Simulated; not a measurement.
# BiP3: structure types compared, part 2 of 4

Aim: relax 2 candidate structures of BiP3 by the same steps and rank them by energy.

DFT PBE, scalar-relativistic, plane waves, PAW.

## 5. Random kick, then relaxation (candidate A)

Atoms are moved at random (σ = 0.1 Å a coordinate) and the cell is strained at random by about 1.5 %.

input.yaml reads:

```yaml
crystal:
  lattice:
    - [-4.2897358652, 0.0493826592, 0.060538179]
    - [0.060538179, -0.00588345, -4.4596140777]
    - [0.0987653184, -8.4040532622, -0.0117669]
  atoms:
    - { symbol: Bi, position: [0.9877854438, 0.9571981302, 0.9938511597] }
    - { symbol: Bi, position: [1.0168331081, 1.00279767, 0.5088568834] }
    - { symbol: P, position: [1.0260730665, 0.5021084638, 0.7392965458] }
    - { symbol: P, position: [0.9726513266, 0.5153277411, 0.2574866468] }
    - { symbol: P, position: [0.5113346875, 0.465437471, 1.003242117] }
    - { symbol: P, position: [0.5181731293, 0.5128306625, 0.505712276] }
    - { symbol: P, position: [0.4514343411, 0.9970097908, 0.7389532597] }
    - { symbol: P, position: [0.5157148969, 1.0472900707, 0.2526011115] }
basis:
  ecutwfc: 420
kpoints:
  mp_grid: { grid: [6, 6, 4] }
hamiltonian:
  xc: pbe
scf:
  occupations: { method: gaussian, width: 0.1 }
output:
  forces: true
  stress: true
  eigenvalues: true
relax:
  adjacent_minimum: "off"
  f_tol: 0.015
  max_steps: 120
  cell: { stress_tol: 0.15 }
```

The run is started by

```
$ dft run input.yaml --threads 1 --pin off --max-ram 2560MiB --backend cpu --events-out ev --progress --plain --runs-dir out
```

What it wrote:

```text
Warning: RAYON_NUM_THREADS=1 ignored (pool sized by the plan → 1); use --threads N
Engine: dft, aarch64-unknown-linux-gnu
Pseudopotentials: kind: paw
Pseudopotential: Bi, paw, valence charge 15, recommended cutoff 420 eV (normal), Bi.paw
Pseudopotential: P, paw, valence charge 5, recommended cutoff 420 eV (normal), P.paw
Functional definition: PBE
  parameter kappa = 0.804
  parameter beta = 0.06672455060314922
  exchange = pbe_x(kappa = kappa, mu = beta*pi^2/3)
  correlation = pbe_c(beta = beta)
Crystal: 8 atoms, lattice volume = 160.722 Å³
Basis set: ecut = 420 eV, 3151 PW (Γ), exchange–correlation on 60×60×120 points (8 copies of the dense FFT grid, shifted against one another)
Bands: 38, of which v1, the nominal top of the filled ones, is band 30 counted from 1 (29 counted from 0)
Symmetry: 1 space group operations
Space group: P1 (ITA 1), of the structure as read, at distance tolerance 5.4e-5 Å
k-points: 76 of 144 (time reversal used)
Non-local potential: Bi, projectors of the file, l = 0: 2, l = 1: 2, l = 2: 2, l = 3: 2
Non-local potential: P, projectors of the file, l = 0: 2, l = 1: 2, l = 2: 2
PAW form: soft (Blöchl's): semilocal exchange-correlation on the pseudo side does not see the compensation charge
PAW one-centre angular grid: Bi, 590 points (default); XC on 64 Gauss nodes
PAW one-centre angular grid: P, 110 points (default); XC on 64 Gauss nodes
Initial density: superposition of atomic densities (neutral atoms: chi_scale 0, normalization atom), corrected by the library's trained network
Initial wavefunctions: pseudopotential atomic-orbital guess
Functional: x = pbe(κ = 0.804, μ = 0.2195149727645171), c = pbe(β = 0.06672455060314922)
SCF iter   1: F=—  HF=-29320.866456 eV  |F-HF|=—  |Δ(HF+E_count)|=         —  Δρ=2.64e-3  dr2=1.72e-2  ethr=1.77e-3  ⟨swp⟩=8.0  Hψ=14072  notcnv=0
preconditioner: auto → Kerker (q_TF=auto, 2.315 Å⁻¹)  [metal: Δε(μ)=0.010 eV  Ē_g=7.295 eV  σ=0.100 eV  W_gap=0.06  n_scr=38 (ndim 8)  ℏωp=18.5 eV  f_vac=0.000  D(μ)=5.63/eV (n_scr^D=40)]
SCF iter   2: F=—  HF=-29320.862343 eV  |F-HF|=—  |Δ(HF+E_count)|=   4.11e-3  Δρ=1.40e-3  dr2=3.97e-3  ethr=2.86e-5  ⟨swp⟩=2.8  Hψ=5822  notcnv=0  defer=1
SCF iter   3: F=—  HF=-29320.862323 eV  |F-HF|=—  |Δ(HF+E_count)|=   2.01e-5  Δρ=3.42e-4  dr2=3.39e-4  ethr=6.62e-6  ⟨swp⟩=2.6  Hψ=4115  notcnv=0  defer=1
SCF iter   4: F=—  HF=-29320.862291 eV  |F-HF|=—  |Δ(HF+E_count)|=   3.22e-5  Δρ=1.07e-4  dr2=2.42e-5  ethr=5.66e-7  ⟨swp⟩=2.7  Hψ=4724  notcnv=0  defer=1
SCF iter   5: F=—  HF=-29320.862315 eV  |F-HF|=—  |Δ(HF+E_count)|=   2.40e-5  Δρ=2.58e-5  dr2=1.27e-6  ethr=4.03e-8  ⟨swp⟩=2.8  Hψ=5114  notcnv=0  defer=1
SCF iter   6: F=—  HF=-29320.862315 eV  |F-HF|=—  |Δ(HF+E_count)|=   1.85e-7  Δρ=7.74e-6  dr2=1.85e-7  ethr=2.11e-9  ⟨swp⟩=2.9  Hψ=5305  notcnv=0  defer=1
SCF iter   7: F=-29320.862315 eV  HF=-29320.862315 eV  |F-HF|=5.28e-9  |Δ(HF+E_count)|=   2.15e-9  Δρ=2.73e-6  dr2=1.94e-8  ethr=1.67e-10  ⟨swp⟩=10.1  Hψ=13889  notcnv=0
SCF 1 converged in 7 iterations: F = -29320.862315 eV  dr2 = 1.94e-8
relax step   1: F+E_penalty+E_count = -29320.86231483 eV  Δ(F+E_penalty+E_count) = +0.000e0 eV  max|allowed force component| = 8.376e-1 eV/Å  Δτ_max = 0.0000 Å  P = -1.290 GPa  Ω = 160.722 Å³  (7 SCF iters, dr2 threshold 1.00e-7 eV, accepted)
Crystal: 8 atoms, lattice volume = 157.714 Å³
Basis set: ecut = 420 eV, 3097 PW (Γ), exchange–correlation on 60×60×120 points (8 copies of the dense FFT grid, shifted against one another)
Initial density: handed on by an earlier stage of this run
Initial wavefunctions: those handed on with the density
iter 1 solved again at ethr=2.11e-4 eV; its pass at ethr=3.10e-3 eV (dr2=1.27e-1 eV) is discarded
SCF iter   1: F=—  HF=-29321.600450 eV  |F-HF|=—  |Δ(HF+E_count)|=         —  Δρ=6.72e-3  dr2=1.32e-1  ethr=2.11e-4  ⟨swp⟩=1.5  Hψ=17735  notcnv=0
preconditioner: auto → Kerker (q_TF=auto, 2.322 Å⁻¹)  [metal: Δε(μ)=0.002 eV  Ē_g=7.529 eV  σ=0.100 eV  W_gap=0.01  n_scr=38 (ndim 8)  ℏωp=18.7 eV  f_vac=0.000  D(μ)=4.83/eV (n_scr^D=38)]
SCF iter   2: F=—  HF=-29321.587958 eV  |F-HF|=—  |Δ(HF+E_count)|=   1.25e-2  Δρ=3.75e-3  dr2=2.50e-2  ethr=2.11e-4  ⟨swp⟩=1.1  Hψ=2895  notcnv=0
SCF iter   3: F=—  HF=-29321.585322 eV  |F-HF|=—  |Δ(HF+E_count)|=   2.64e-3  Δρ=9.93e-4  dr2=1.65e-3  ethr=4.17e-5  ⟨swp⟩=2.4  Hψ=3971  notcnv=0
SCF iter   4: F=—  HF=-29321.585289 eV  |F-HF|=—  |Δ(HF+E_count)|=   3.33e-5  Δρ=1.59e-4  dr2=8.35e-5  ethr=2.75e-6  ⟨swp⟩=2.2  Hψ=4396  notcnv=0
SCF iter   5: F=—  HF=-29321.585310 eV  |F-HF|=—  |Δ(HF+E_count)|=   2.11e-5  Δρ=3.99e-5  dr2=4.52e-6  ethr=1.39e-7  ⟨swp⟩=2.6  Hψ=4448  notcnv=0
SCF iter   6: F=-29321.585310 eV  HF=-29321.585310 eV  |F-HF|=3.05e-7  |Δ(HF+E_count)|=   7.04e-8  Δρ=1.21e-5  dr2=4.88e-7  ethr=1.33e-9  ⟨swp⟩=8.7  Hψ=14896  notcnv=0
SCF 2 converged in 6 iterations: F = -29321.585310 eV  dr2 = 4.88e-7
relax step   2: F+E_penalty+E_count = -29321.58530987 eV  Δ(F+E_penalty+E_count) = -7.230e-1 eV  max|allowed force component| = 1.152e0 eV/Å  Δτ_max = 0.1946 Å  P = +0.252 GPa  Ω = 157.714 Å³  energy of the carried Pulay correction = +6.145e-4 eV  (6 SCF iters, dr2 threshold 8.00e-7 eV, accepted)
Crystal: 8 atoms, lattice volume = 155.070 Å³
Basis set: ecut = 420 eV, 3033 PW (Γ), exchange–correlation on 60×60×120 points (8 copies of the dense FFT grid, shifted against one another)
iter 1 solved again at ethr=3.05e-4 eV; its pass at ethr=3.10e-3 eV (dr2=1.83e-1 eV) is discarded
SCF iter   1: F=—  HF=-29322.139026 eV  |F-HF|=—  |Δ(HF+E_count)|=         —  Δρ=7.96e-3  dr2=1.92e-1  ethr=3.05e-4  ⟨swp⟩=1.4  Hψ=17934  notcnv=0
preconditioner: auto → Kerker (q_TF=auto, 2.329 Å⁻¹)  [metal: Δε(μ)=0.027 eV  Ē_g=7.837 eV  σ=0.100 eV  W_gap=0.15  n_scr=38 (ndim 8)  ℏωp=18.9 eV  f_vac=0.000  D(μ)=4.02/eV (n_scr^D=32)]
SCF iter   2: F=—  HF=-29322.112630 eV  |F-HF|=—  |Δ(HF+E_count)|=   2.64e-2  Δρ=4.41e-3  dr2=4.29e-2  ethr=3.05e-4  ⟨swp⟩=1.2  Hψ=2906  notcnv=0
SCF iter   3: F=—  HF=-29322.104470 eV  |F-HF|=—  |Δ(HF+E_count)|=   8.16e-3  Δρ=9.09e-4  dr2=1.36e-3  ethr=7.15e-5  ⟨swp⟩=2.0  Hψ=3808  notcnv=0
SCF iter   4: F=—  HF=-29322.104430 eV  |F-HF|=—  |Δ(HF+E_count)|=   3.96e-5  Δρ=2.05e-4  dr2=1.12e-4  ethr=2.26e-6  ⟨swp⟩=2.1  Hψ=4134  notcnv=0
SCF iter   5: F=—  HF=-29322.104442 eV  |F-HF|=—  |Δ(HF+E_count)|=   1.22e-5  Δρ=5.36e-5  dr2=8.66e-6  ethr=1.86e-7  ⟨swp⟩=2.5  Hψ=4487  notcnv=0
SCF iter   6: F=-29322.104442 eV  HF=-29322.104443 eV  |F-HF|=3.34e-7  |Δ(HF+E_count)|=   1.98e-7  Δρ=1.60e-5  dr2=7.87e-7  ethr=1.33e-9  ⟨swp⟩=9.9  Hψ=15622  notcnv=0
SCF 3 converged in 6 iterations: F = -29322.104442 eV  dr2 = 7.87e-7
relax step   3: F+E_penalty+E_count = -29322.10444227 eV  Δ(F+E_penalty+E_count) = -5.191e-1 eV  max|allowed force component| = 1.176e0 eV/Å  Δτ_max = 0.1950 Å  P = +3.714 GPa  Ω = 155.070 Å³  energy of the carried Pulay correction = +1.164e-3 eV  (6 SCF iters, dr2 threshold 8.00e-7 eV, accepted)
[... from here on, the SCF cycles and remarks between the steps are left out ...]
relax step   4: F+E_penalty+E_count = -29322.69136128 eV  Δ(F+E_penalty+E_count) = -5.869e-1 eV  max|allowed force component| = 1.019e0 eV/Å  Δτ_max = 0.2000 Å  P = +3.504 GPa  Ω = 159.728 Å³  energy of the carried Pulay correction = +2.016e-4 eV  (7 SCF iters, dr2 threshold 8.00e-7 eV, accepted)
relax step   5: F+E_penalty+E_count = -29323.14247650 eV  Δ(F+E_penalty+E_count) = -4.511e-1 eV  max|allowed force component| = 5.202e-1 eV/Å  Δτ_max = 0.2000 Å  P = +2.336 GPa  Ω = 164.438 Å³  energy of the carried Pulay correction = -7.436e-4 eV  (6 SCF iters, dr2 threshold 8.00e-7 eV, accepted)
relax step   6: F+E_penalty+E_count = -29323.53214188 eV  Δ(F+E_penalty+E_count) = -3.897e-1 eV  max|allowed force component| = 5.260e-1 eV/Å  Δτ_max = 0.2000 Å  P = +1.672 GPa  Ω = 167.774 Å³  energy of the carried Pulay correction = -1.397e-3 eV  (7 SCF iters, dr2 threshold 8.00e-7 eV, accepted)
relax step   7: F+E_penalty+E_count = -29323.81759222 eV  Δ(F+E_penalty+E_count) = -2.855e-1 eV  max|allowed force component| = 4.203e-1 eV/Å  Δτ_max = 0.2000 Å  P = +1.597 GPa  Ω = 170.491 Å³  energy of the carried Pulay correction = -1.919e-3 eV  (7 SCF iters, dr2 threshold 8.00e-7 eV, accepted)
relax step   8: F+E_penalty+E_count = -29324.06214879 eV  Δ(F+E_penalty+E_count) = -2.446e-1 eV  max|allowed force component| = 2.950e-1 eV/Å  Δτ_max = 0.1959 Å  P = +0.061 GPa  Ω = 174.762 Å³  energy of the carried Pulay correction = -2.723e-3 eV  (7 SCF iters, dr2 threshold 8.00e-7 eV, accepted)
relax step   9: F+E_penalty+E_count = -29324.19957509 eV  Δ(F+E_penalty+E_count) = -1.374e-1 eV  max|allowed force component| = 2.793e-1 eV/Å  Δτ_max = 0.2000 Å  P = +0.125 GPa  Ω = 175.978 Å³  energy of the carried Pulay correction = -2.948e-3 eV  (6 SCF iters, dr2 threshold 8.00e-7 eV, accepted)
relax step  10: F+E_penalty+E_count = -29324.31345167 eV  Δ(F+E_penalty+E_count) = -1.139e-1 eV  max|allowed force component| = 3.148e-1 eV/Å  Δτ_max = 0.1921 Å  P = +0.009 GPa  Ω = 176.699 Å³  energy of the carried Pulay correction = -3.081e-3 eV  (7 SCF iters, dr2 threshold 8.00e-7 eV, accepted)
Crystal: 8 atoms, lattice volume = 176.065 Å³
Basis set: ecut = 420 eV, 3443 PW (Γ), exchange–correlation on 60×60×120 points (8 copies of the dense FFT grid, shifted against one another)
iter 1 solved again at ethr=1.94e-4 eV; its pass at ethr=3.10e-3 eV (dr2=1.17e-1 eV) is discarded
SCF iter   1: F=—  HF=-29324.507279 eV  |F-HF|=—  |Δ(HF+E_count)|=         —  Δρ=7.37e-3  dr2=1.15e-1  ethr=1.94e-4  ⟨swp⟩=1.4  Hψ=19905  notcnv=0
preconditioner: auto → Kerker (q_TF=auto, 2.280 Å⁻¹)  [metal: Δε(μ)=0.007 eV  Ē_g=8.128 eV  σ=0.100 eV  W_gap=0.04  n_scr=36 (ndim 8)  ℏωp=17.7 eV  f_vac=0.000  D(μ)=3.45/eV (n_scr^D=18)]
SCF iter   2: F=—  HF=-29324.494398 eV  |F-HF|=—  |Δ(HF+E_count)|=   1.29e-2  Δρ=4.36e-3  dr2=4.35e-2  ethr=1.92e-4  ⟨swp⟩=1.2  Hψ=2927  notcnv=0
SCF iter   3: F=—  HF=-29324.487723 eV  |F-HF|=—  |Δ(HF+E_count)|=   6.68e-3  Δρ=5.91e-4  dr2=1.41e-3  ethr=7.26e-5  ⟨swp⟩=2.3  Hψ=4090  notcnv=0
SCF iter   4: F=—  HF=-29324.487715 eV  |F-HF|=—  |Δ(HF+E_count)|=   8.10e-6  Δρ=2.01e-4  dr2=2.23e-4  ethr=2.35e-6  ⟨swp⟩=2.3  Hψ=4224  notcnv=0
SCF iter   5: F=—  HF=-29324.487762 eV  |F-HF|=—  |Δ(HF+E_count)|=   4.75e-5  Δρ=6.58e-5  dr2=2.01e-5  ethr=3.72e-7  ⟨swp⟩=2.7  Hψ=4474  notcnv=0
SCF iter   6: F=—  HF=-29324.487765 eV  |F-HF|=—  |Δ(HF+E_count)|=   2.87e-6  Δρ=2.10e-5  dr2=1.88e-6  ethr=3.34e-8  ⟨swp⟩=2.0  Hψ=3968  notcnv=0
SCF iter   7: F=-29324.487765 eV  HF=-29324.487766 eV  |F-HF|=1.30e-7  |Δ(HF+E_count)|=   1.70e-7  Δρ=7.63e-6  dr2=3.16e-7  ethr=1.33e-9  ⟨swp⟩=8.9  Hψ=14187  notcnv=0
SCF 11 converged in 7 iterations: F = -29324.487765 eV  dr2 = 3.16e-7
relax step  11: F+E_penalty+E_count = -29324.48776540 eV  Δ(F+E_penalty+E_count) = -1.743e-1 eV  max|allowed force component| = 2.541e-1 eV/Å  Δτ_max = 0.1951 Å  P = +1.219 GPa  Ω = 176.065 Å³  energy of the carried Pulay correction = -2.964e-3 eV  (7 SCF iters, dr2 threshold 8.00e-7 eV, accepted)
Crystal: 8 atoms, lattice volume = 176.950 Å³
iter 1 solved again at ethr=3.46e-4 eV; its pass at ethr=3.10e-3 eV (dr2=2.07e-1 eV) is discarded
SCF iter   1: F=—  HF=-29324.421252 eV  |F-HF|=—  |Δ(HF+E_count)|=         —  Δρ=8.75e-3  dr2=2.03e-1  ethr=3.46e-4  ⟨swp⟩=1.6  Hψ=20665  notcnv=0
preconditioner: auto → Kerker (q_TF=auto, 2.278 Å⁻¹)  [metal: Δε(μ)=0.014 eV  Ē_g=8.108 eV  σ=0.100 eV  W_gap=0.08  n_scr=36 (ndim 8)  ℏωp=17.7 eV  f_vac=0.000  D(μ)=3.38/eV (n_scr^D=18)]
SCF iter   2: F=—  HF=-29324.406135 eV  |F-HF|=—  |Δ(HF+E_count)|=   1.51e-2  Δρ=5.16e-3  dr2=7.81e-2  ethr=3.39e-4  ⟨swp⟩=1.1  Hψ=2905  notcnv=0
SCF iter   3: F=—  HF=-29324.397084 eV  |F-HF|=—  |Δ(HF+E_count)|=   9.05e-3  Δρ=6.57e-4  dr2=2.21e-3  ethr=1.30e-4  ⟨swp⟩=2.3  Hψ=3904  notcnv=0
SCF iter   4: F=—  HF=-29324.397011 eV  |F-HF|=—  |Δ(HF+E_count)|=   7.26e-5  Δρ=2.37e-4  dr2=4.28e-4  ethr=3.68e-6  ⟨swp⟩=2.2  Hψ=3987  notcnv=0
SCF iter   5: F=—  HF=-29324.397053 eV  |F-HF|=—  |Δ(HF+E_count)|=   4.18e-5  Δρ=7.59e-5  dr2=2.21e-5  ethr=7.14e-7  ⟨swp⟩=2.7  Hψ=4262  notcnv=0
SCF iter   6: F=—  HF=-29324.397057 eV  |F-HF|=—  |Δ(HF+E_count)|=   3.92e-6  Δρ=2.58e-5  dr2=4.14e-6  ethr=3.69e-8  ⟨swp⟩=2.1  Hψ=3997  notcnv=0
```

It took 8.5 min on 1 thread of Arm Neoverse V2, shared host.

It was stopped at the time limit.

## 6. Candidate B: BiF3 (D0_3) type (Fm-3m, No. 225)

The structure is cubic, space group Fm-3m (No. 225). Conventional cell: a = 7.223 Å, b = 7.223 Å, c = 7.223 Å, α = 90.00°, β = 90.00°, γ = 90.00°. Bi (site symmetry m-3m) is surrounded by 8 P at 3.13 Å. P (site symmetry m-3m) has 8 P at 3.13 Å as nearest neighbours. P (site symmetry -43m) has 4 Bi at 3.13 Å and 4 P at 3.13 Å as nearest neighbours.

```
Bi P
1.0
     0.00000    3.61140    3.61140
     3.61140    0.00000    3.61140
     3.61140    3.61140    0.00000
Bi P
1 3
Direct
  0.00000 0.00000 0.00000
  0.50000 0.50000 0.50000
  0.25000 0.25000 0.25000
  0.75000 0.75000 0.75000
```

## 7. Quick check of gap, pressure and forces (candidate B)

input.yaml reads:

```yaml
crystal:
  lattice:
    - [0.0, 3.6113997272, 3.6113997272]
    - [3.6113997272, 0.0, 3.6113997272]
    - [3.6113997272, 3.6113997272, 0.0]
  atoms:
    - { symbol: Bi, position: [0.0, 0.0, 0.0] }
    - { symbol: P, position: [0.5, 0.5, 0.5] }
    - { symbol: P, position: [0.25, 0.25, 0.25] }
    - { symbol: P, position: [0.75, 0.75, 0.75] }
basis:
  ecutwfc: 420
kpoints:
  mp_grid: { grid: [4, 4, 4] }
hamiltonian:
  xc: pbe
scf:
  occupations: { method: gaussian, width: 0.1 }
  lower_state_search: "off"
output:
  forces: true
  stress: true
  eigenvalues: true
```

The run is started by

```
$ dft run input.yaml --threads 1 --pin off --max-ram 2560MiB --backend cpu --events-out ev --progress --plain --runs-dir out
```

What it wrote, shortened:

```text
Warning: RAYON_NUM_THREADS=1 ignored (pool sized by the plan → 1); use --threads N
[...]
[... 4 set-up lines as earlier in the session ...]
[...]
Crystal: 4 atoms, lattice volume = 94.201 Å³
[...]
  atom   4  P      0.00000000     0.00000000    -0.00000000
[...]
--- Stress (GPa, compression-positive) ---
      -10.503719       0.000000       0.000000
        0.000000     -10.503719       0.000000
        0.000000      -0.000000     -10.503719
  P = ⅓ Tr σ = -10.5037 GPa (-105.037 kbar)
--- Band table (eV; the first three rows and the last of 8) ---
  k-point 0: bands = ["-15.1621", "-15.1621", "-15.1621", "-15.1561", "-15.1561", "-5.2619", "-0.8831", "-0.6556", "0.9937", "5.5008", "5.5008", "5.5008", "5.5407", "5.5407", "5.5407", "6.1837", "6.1837", "6.1837", "11.9050"]
[...]
```

Wall time 1 s (1 thread of Arm Neoverse V2, shared host); peak memory 0.31 GiB.

The probe gives pressure -10.5 GPa, largest force 0.00 eV/Å, gap on this mesh none (metal). Stress or forces are large, so a loose relaxation on a coarse mesh comes first.

(Part 2 of 4 ends here.)
